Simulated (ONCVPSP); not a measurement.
# Pseudopotential generation for Cu: ONCV, PBE

Task: generate the file, and judge it by its errors in other configurations, its logarithmic derivatives, its ghosts and its cutoff.

Method: ONCVPSP 4.0.1.1 (patched build), PBE, scalar-relativistic.

## (1) The design

The settings as typed:

* element: copper (Cu, Z = 29)
* type: optimised norm-conserving Vanderbilt (ONCV)
* frozen core: [Ne]
* valence charge: 19
* reference configuration: 3s2 3p6 3d10 4s1
* partial waves: 3s+4s: rc 1.10 bohr, ncon 4, nbas 8, qcut 10.6 1/bohr, 2 projectors; 3p: rc 0.90 bohr, ncon 4, nbas 8, qcut 16.2 1/bohr, 2 projectors, debl 1 Ha; 3d: rc 1.55 bohr, ncon 4, nbas 8, qcut 9.6 1/bohr, 2 projectors, debl 2.6 Ha
* local potential: polynomial inside 0.60 bohr (lpopt 4, dvloc0 1 Ha)
* core correction: Teter function fitted to the true core (icmod 2), fcfact 0.2

An earlier all-electron run gives the scale for the radii.

All-electron outer shells of the reference configuration (PBE, scalar-relativistic, ld1.x):

| shell | level (eV) | outermost node (bohr) | outermost maximum (bohr) |
| --- | --- | --- | --- |
| 2p | -916.98 | – | 0.16 |
| 3s | -114.70 | 0.29 | 0.61 |
| 3p | -72.14 | 0.26 | 0.62 |
| 3d | -5.04 | – | 0.60 |
| 4s | -4.61 | 0.89 | 2.27 |
| 4p | -0.70 | 0.97 | 3.65 |

## (2) The generation run

Input file Cu.dat:

```
# ATOM AND REFERENCE CONFIGURATION
# atsym  z   nc   nv     iexc    psfile
  Cu 29.00    3    4        4      upf
#
#   n    l    f
    1    0    2.00
    2    0    2.00
    2    1    6.00
    3    0    2.00
    3    1    6.00
    3    2   10.00
    4    0    1.00
#
# PSEUDOPOTENTIAL AND OPTIMIZATION
# lmax
    2
#
#   l,   rc,      ep,       ncon, nbas, qcut
    0    1.10    0.00    4    8   10.60
    1    0.90    0.00    4    8   16.20
    2    1.55    0.00    4    8    9.60
#
# LOCAL POTENTIAL
# lloc, lpopt,  rc(5),   dvloc0
    4    4    0.60    1.00
#
# VANDERBILT-KLEINMAN-BYLANDER PROJECTORs
# l, nproj, debl
    0    2    2.60
    1    2    1.00
    2    2    2.60
#
# MODEL CORE CHARGE
# icmod, fcfact, rcfact
    2    0.20    1.20
#
# LOG DERIVATIVE ANALYSIS
# epsh1, epsh2, depsh
   -6.00    5.00    0.04
#
# OUTPUT GRID
# rlmax, drl
    6.00    0.01
#
# TEST CONFIGURATIONS
# ncnf
    4
# nvcnf
#   n    l    f
    4
    3    0    2.00
    3    1    6.00
    3    2   10.00
    4    0    0.00
#
    4
    3    0    2.00
    3    1    6.00
    3    2    9.00
    4    0    0.00
#
    4
    3    0    2.00
    3    1    6.00
    3    2    8.00
    4    0    0.00
#
    4
    3    0    2.00
    3    1    6.00
    3    2    7.00
    4    0    0.00
#
```

Launch:

```
$ oncvpsp.x < Cu.dat > Cu.out
```

Output in Cu.out (without the consistency checks and plot data):

```text
ONCVPSP  (Optimized Norm-Conservinng Vanderbilt PSeudopotential)
scalar-relativistic version 4.0.1.1, modified

#   n    l    f        energy (Ha)
    1    0    2.00    -3.2527452E+02
    2    0    2.00    -3.9045224E+01
    2    1    6.00    -3.3698282E+01
    3    0    2.00    -4.2152924E+00
    3    1    6.00    -2.6512387E+00
    3    2   10.00    -1.8516466E-01
    4    0    1.00    -1.6941097E-01

Reference configufation results
  iterations    31
  all-electron total energy (Ha)   -1.65484922D+03

Begin loop to  construct optimized pseudo wave functions
and semi-local pseudopoentials for all angular momenta

Calculating optimized projector #   1

 for l=   0

    Fraction of norm inside rc  0.915403
    Optimizing pswf for qcut=  10.59 a_B^-1,  ecut=  56.06 Ha
    Residual kinetic energy error=  1.37D-05 Ha

    Energy error per electron        Cutoff
         Ha          eV             Ha
         0.01000     0.27211       32.02
         0.00100     0.02721       42.20
         0.00010     0.00272       49.76
         0.00001     0.00027       63.51

Calculating optimized projector #   2

 for l=   0

    Fraction of norm inside rc  0.025074
    Optimizing pswf for qcut=  10.59 a_B^-1,  ecut=  56.06 Ha
    Residual kinetic energy error=  4.56D-06 Ha

    Energy error per electron        Cutoff
         Ha          eV             Ha
         0.01000     0.27211        9.85
         0.00100     0.02721       34.23
         0.00010     0.00272       45.18
         0.00001     0.00027       53.40

WARNING wellstate: negative energy specified for n= 4 l=  1
WARNING scattering state with energy  0.25000000
WARNING will be used for the first projector

   Wellstate for l =  1  n =  4
     eigenvalue =   0.2500
     asymptotic potential =   0.7500
     half-point radius =  3.5631

Calculating optimized projector #   1

 for l=   1

    Fraction of norm inside rc  0.732111
    Optimizing pswf for qcut=  16.19 a_B^-1,  ecut= 131.01 Ha
    Residual kinetic energy error=  1.08D-07 Ha

    Energy error per electron        Cutoff
         Ha          eV             Ha
         0.01000     0.27211       34.01
         0.00100     0.02721       69.97
         0.00010     0.00272       92.92
         0.00001     0.00027      107.92

Calculating optimized projector #   2

 for l=   1

    Fraction of norm inside rc  0.032931
    Optimizing pswf for qcut=  16.19 a_B^-1,  ecut= 131.01 Ha
    Residual kinetic energy error=  1.86D-08 Ha

    Energy error per electron        Cutoff
         Ha          eV             Ha
         0.01000     0.27211       24.80
         0.00100     0.02721       34.84
         0.00010     0.00272       72.58
         0.00001     0.00027       95.79

   Wellstate for l =  2  n =  5
     eigenvalue =   2.4148
     asymptotic potential =   2.9148
     half-point radius =  3.2666

Calculating optimized projector #   1

 for l=   2

    Fraction of norm inside rc  0.829067
    Optimizing pswf for qcut=   9.61 a_B^-1,  ecut=  46.15 Ha
    Residual kinetic energy error=  4.03D-05 Ha

    Energy error per electron        Cutoff
         Ha          eV             Ha
         0.01000     0.27211       33.96
         0.00100     0.02721       39.38
         0.00010     0.00272       44.08
         0.00001     0.00027      103.02

Calculating optimized projector #   2

 for l=   2

    Fraction of norm inside rc  0.130752
    Optimizing pswf for qcut=   9.61 a_B^-1,  ecut=  46.15 Ha
    Residual kinetic energy error=  2.01D-04 Ha

    Energy error per electron        Cutoff
         Ha          eV             Ha
         0.01000     0.27211       35.32
         0.00100     0.02721       42.00
         0.00010     0.00272       56.81
         0.00001     0.00027      122.31

Construct Vanderbilt / Kleinmman-Bylander projectors

B matrix Hermiticity error, ll=   0
   1   2    4.2629E-04

  Orthonormal projector coefficients  2.1143E+01  3.8874E+00

B matrix Hermiticity error, ll=   1
   1   2    3.4706E-04

  Orthonormal projector coefficients  1.1121E+01  2.2212E+00

B matrix Hermiticity error, ll=   2
   1   2   -2.5505E-04

  Orthonormal projector coefficients -5.8916E+00 -4.1027E+00

Model core correction analysis
  based on d2Exc/dn_idn_j

d2excae - all-electron derivatives

   -4.338144D-02   -4.014180D-02   -2.757816D-02   -1.541291D-03
   -4.014198D-02   -3.848482D-02   -2.725529D-02   -1.864240D-03
   -2.757852D-02   -2.725551D-02   -2.460790D-02   -7.274296D-03
   -1.541147D-03   -1.863896D-03   -7.272240D-03   -3.482237D-02

d2excps - pseudofunction derivatives with no core correction

   -5.265604D-02   -4.368836D-02   -2.567318D-02   -2.199458D-03
   -4.369020D-02   -4.154962D-02   -2.674184D-02   -2.139691D-03
   -2.567342D-02   -2.674201D-02   -2.547080D-02   -7.029319D-03
   -2.199491D-03   -2.139373D-03   -7.027260D-03   -3.481052D-02

rms 2nd derivative error    2.853154E-03

amplitude prefactor, scale prefactor
    7.7140    1.2334

d2excps - pseudofunction derivatives with core correction

   -4.149678D-02   -3.990730D-02   -2.544914D-02   -1.621568D-03
   -3.990732D-02   -3.942181D-02   -2.659625D-02   -1.944448D-03
   -2.544929D-02   -2.659640D-02   -2.557968D-02   -7.012286D-03
   -1.621431D-03   -1.944117D-03   -7.010228D-03   -3.478083D-02

rms 2nd derivative error    9.869210E-04

Pseudoatom total energy -188.512500

Diagnostic tests using Vanderbilt-Kleinman-Bylander pseudopotentials
  1 or more projectors used as specified by nproj input data

   l    rcore       rmatch      e in        delta e   norm test  slope test

   0   1.1036626   1.1371722  -4.2152924   0.0000039   1.0002321   1.0002253
   0   1.1036626   1.1371722  -0.1694110   0.0000070   1.0000690   1.0000576

   1   0.9005441   0.9278866  -2.6512387  -0.0000342   1.0002109   1.0002626
   1   0.9005441   0.9278866   0.2500000   0.0000435   1.0004680   1.0004680

   2   1.5521055   1.5992308  -0.1851647  -0.0000023   1.0001196   1.0001260
   2   1.5521055   1.5992308   2.4148353   0.0000497   1.0001638   1.0001638

 Testing for bound ghosts
   n   l    E NL Schr. Eq   E Basis Diag.   E Cutoff

   1   0       -4.215288       -4.215277    216.46
   2   0       -0.169404        0.125341    216.46

   2   1       -2.651273       -2.649987    373.15

   3   2       -0.185167       -0.182947    143.13

 Testing for highly-localized positive-energy ghosts
       l    <radius>/rc     E Basis Diag.   E Cutoff

Test configuration 0

   n   l     f        eae           eps        diff
   1   0  2.0000 -325.27451999
   2   0  2.0000  -39.04522397
   2   1  6.0000  -33.69828223
   3   0  2.0000   -4.21529237   -4.21528844    3.93D-06
   3   1  6.0000   -2.65123870   -2.65127291   -3.42D-05
   3   2 10.0000   -0.18516466   -0.18516694   -2.28D-06
   4   0  1.0000   -0.16941097   -0.16940396    7.01D-06

    Total energies and differences
      AE_ref= -1.65484922D+03  AE_tst= -1.65484922D+03  dif=  0.00D+00
      PS_ref= -1.88512500D+02  PS_tst= -1.88512500D+02  dif= -4.55D-13
      PSP excitation error=  4.55D-13

Test configuration 1

   n   l     f        eae           eps        diff
   1   0  2.0000 -325.59186900
   2   0  2.0000  -39.35290449
   2   1  6.0000  -34.00678728
   3   0  2.0000   -4.53200588   -4.53208142   -7.55D-05
   3   1  6.0000   -2.96913099   -2.96869430    4.37D-04
   3   2 10.0000   -0.50194273   -0.50256852   -6.26D-04

    Total energies and differences
      AE_ref= -1.65484922D+03  AE_tst= -1.65454971D+03  dif=  3.00D-01
      PS_ref= -1.88512500D+02  PS_tst= -1.88213290D+02  dif=  2.99D-01
      PSP excitation error=  3.02D-04

Test configuration 2

   n   l     f        eae           eps        diff
   1   0  2.0000 -326.21755518
   2   0  2.0000  -39.99094519
   2   1  6.0000  -34.64342349
   3   0  2.0000   -5.15541721   -5.15451721    9.00D-04
   3   1  6.0000   -3.58743895   -3.58681995    6.19D-04
   3   2  9.0000   -1.08881248   -1.08708064    1.73D-03

    Total energies and differences
      AE_ref= -1.65484922D+03  AE_tst= -1.65376575D+03  dif=  1.08D+00
      PS_ref= -1.88512500D+02  PS_tst= -1.87429305D+02  dif=  1.08D+00
      PSP excitation error=  2.73D-04

Test configuration 3

psatom: WARNING lschvkbb convergence error n,l,iter=   3   2   3
ea(ii),et,emin,emax -1.851669E-01 -2.036836E-01 -2.036836E-01 -2.036836E-01
run_config: WARNING for fully non-local PS atom, stg. 1
 WARNING no output for configuration 4

Test configuration 4

psatom: WARNING lschvkbb convergence error n,l,iter=   3   2   3
ea(ii),et,emin,emax -1.851669E-01 -2.036836E-01 -2.036836E-01 -2.036836E-01
run_config: WARNING for fully non-local PS atom, stg. 1
 WARNING no output for configuration 5
```

Run time: 2.5 s. Hardware: 1 thread of Intel Xeon 6975P-C, shared host.

The projector energies used in the p channel were -2.651, 0.250 Ha; the program set a typed value aside.

Partial waves on a coarse radial grid (AE all-electron, PS pseudo):

```
r (bohr)   3d AE   3d PS    3p AE   3p PS
   0.078  0.0591  0.0050  -0.5287  0.0504
   0.155  0.2494  0.0373  -0.6029  0.1909
   0.232  0.4799  0.1163  -0.1914  0.4002
   0.310  0.6829  0.2495   0.3360  0.6467
   0.388  0.8298  0.4266   0.7720  0.8852
   0.465  0.9197  0.6223   1.0560  1.0743
   0.542  0.9630  0.8109   1.2030  1.1926
   0.620  0.9714  0.9671   1.2446  1.2345
   0.698  0.9552  1.0686   1.2131  1.2087
   0.775  0.9242  1.1077   1.1386  1.1376
   0.852  0.8845  1.0908   1.0413  1.0411
   0.930  0.8396  1.0298   0.9335  0.9333
   1.008  0.7931  0.9431   0.8254  0.8252
   1.085  0.7473  0.8499   0.7236  0.7234
   1.162  0.7028  0.7626   0.6295  0.6293
   1.240  0.6596  0.6878   0.5433  0.5432
   1.318  0.6187  0.6286   0.4667  0.4666
   1.395  0.5807  0.5828   0.4001  0.4000
   1.472  0.5451  0.5452   0.3420  0.3419
   1.550  0.5114  0.5114   0.2910  0.2909
   1.628  0.4800  0.4799   0.2471  0.2470
   1.705  0.4511  0.4510   0.2099  0.2098
   1.782  0.4242  0.4241   0.1780  0.1780
   1.860  0.3988  0.3987   0.1505  0.1505
   1.938  0.3751  0.3750   0.1271  0.1271
   2.015  0.3533  0.3533   0.1075  0.1074
```

Densities times 4π (e/bohr³); a dash where the program caps the true core:

```csv
r (bohr),pseudo valence,true core,model core
0.078,15.77,–,383.4
0.232,33.8,–,183
0.388,55.91,41.04,35.91
0.542,61.26,2.572,1.9
0.698,47.44,0.1475,0.0009678
0.852,28.29,0.008696,0.001865
1.008,14,0.0005042,0.0003996
1.162,6.58,3.104e-05,4.924e-06
1.318,3.277,1.933e-06,1.18e-05
1.472,1.856,1e-07,0
1.628,1.133,0,0
1.782,0.7364,0,0
1.938,0.4987,0,0
```

## (3) The configuration tests of the same run

2 tests gave no usable energy difference (3s2 3p6 3d8 4s0; 3s2 3p6 3d7 4s0).

Energies count from the reference configuration 3s2 3p6 3d10 4s1; the error is all-electron less pseudo.

```tsv
valence configuration	charge	ΔE all-electron (eV)	error AE − PS (meV)
3s2 3p6 3d10 4s0	+1	8.150	+8.2
3s2 3p6 3d9 4s0	+2	29.483	+7.4
```

## (4) Logarithmic derivatives

Taken from the files of the generation run. The phase is arctan(r·R′/R) of the radial function R, unwrapped, with energies in Ha. A pole is an energy at which the radial function vanishes at the test radius. The pseudo phase is shifted by a multiple of π to meet the all-electron one at the reference energy. Levels narrower than the energy grid can be missing from the poles. The last column is the largest difference on the grid between −0.5 and +0.5 Ha.

```tsv
channel	radius (bohr)	reference (Ha)	poles AE	poles PS	window around the reference with phases within 0.05 rad (Ha)	largest difference near zero (rad)
s	1.12	-0.17	-3.05	-3.05	the whole range	0.000
p	0.91	-2.65	0.94	0.94	the whole range	0.000
d	1.57	-0.19	0.23	0.23	the whole range	0.000
```

Phases (rad) along the scan:

```
E (Ha)    d AE    d PS    p AE    p PS
 -5.96   1.351   1.351   0.452   0.452
 -5.40   1.338   1.338   0.173   0.173
 -4.84   1.323   1.322  -0.176  -0.176
 -4.28   1.304   1.303  -0.531  -0.531
 -3.72   1.280   1.279  -0.820  -0.820
 -3.16   1.248   1.247  -1.028  -1.028
 -2.60   1.204   1.203  -1.176  -1.176
 -2.04   1.135   1.134  -1.284  -1.284
 -1.48   1.007   1.006  -1.364  -1.364
 -0.92   0.652   0.651  -1.427  -1.427
 -0.36  -0.771  -0.772  -1.479  -1.479
  0.20  -1.555  -1.556  -1.522  -1.522
  0.76  -1.819  -1.820  -1.560  -1.560
  1.32  -2.059  -2.060  -1.593  -1.593
  1.88  -2.469  -2.469  -1.624  -1.624
  2.44  -3.271  -3.271  -1.653  -1.653
  3.00  -3.972  -3.972  -1.681  -1.681
  3.56  -4.288  -4.288  -1.710  -1.710
  4.12  -4.444  -4.445  -1.739  -1.739
  4.68  -4.536  -4.537  -1.769  -1.769
```

## (5) Plane-wave cutoff and ghosts

From the same output: the cutoffs (Ha) at which the residual kinetic energy of the hardest occupied pseudo-wave falls to 1 and 0.1 mHa per electron are 70 Ha and 93 Ha.

The program's own ghost test: no bound ghost flagged; no localised positive-energy state flagged.

Cutoff (Ha) at which the first wave of each channel reaches a given error (Ha per electron):

| error | s | p | d |
| --- | --- | --- | --- |
| 1.0e-02 | 32.0 | 34.0 | 34.0 |
| 3.2e-03 | 37.5 | 39.9 | 36.8 |
| 1.0e-03 | 42.2 | 70.0 | 39.4 |
| 3.2e-04 | 46.2 | 82.8 | 41.9 |
| 1.0e-04 | 49.8 | 92.9 | 44.1 |
| 3.2e-05 | 53.3 | 101.2 | 50.8 |
| 1.0e-05 | 63.5 | 107.9 | 103.0 |

## (6) Outcome

| quantity | value |
| --- | --- |
| cutoffs for 1 and 0.1 mHa per electron, occupied waves | 70 Ha and 93 Ha |
| bound ghosts | none found |
| GHOST(+) flags | none at low energy |
| largest test error (AE − PS) | +8.2 meV, for 3s2 3p6 3d10 4s0 (2 tests unsolved) |
| largest phase difference near zero energy, channels read | 0.000 rad |
| rms error of d²Exc/dn², without and with the model core | 2.85 and 0.99 mHa |
| projector energies reset by the program | p: -2.651, 0.250 Ha |

What this shows: The worst unpolarised test, 3s2 3p6 3d10 4s0, is off by 8.2 meV on 8.2 eV; by total energies transferability rates as good where solved. Of the tests 2 gave no usable energy difference, which is a warning in itself. By its cutoff, 70 Ha for the looser tolerance, it is very hard. At the looser tolerance the 3p wave is the slowest; 3s needs 42 Ha. It is free of bound ghosts as far as tested. Near zero energy the phases of the channels with partial waves agree within 0.001 rad. All of this concerns the isolated atom, not yet a solid.
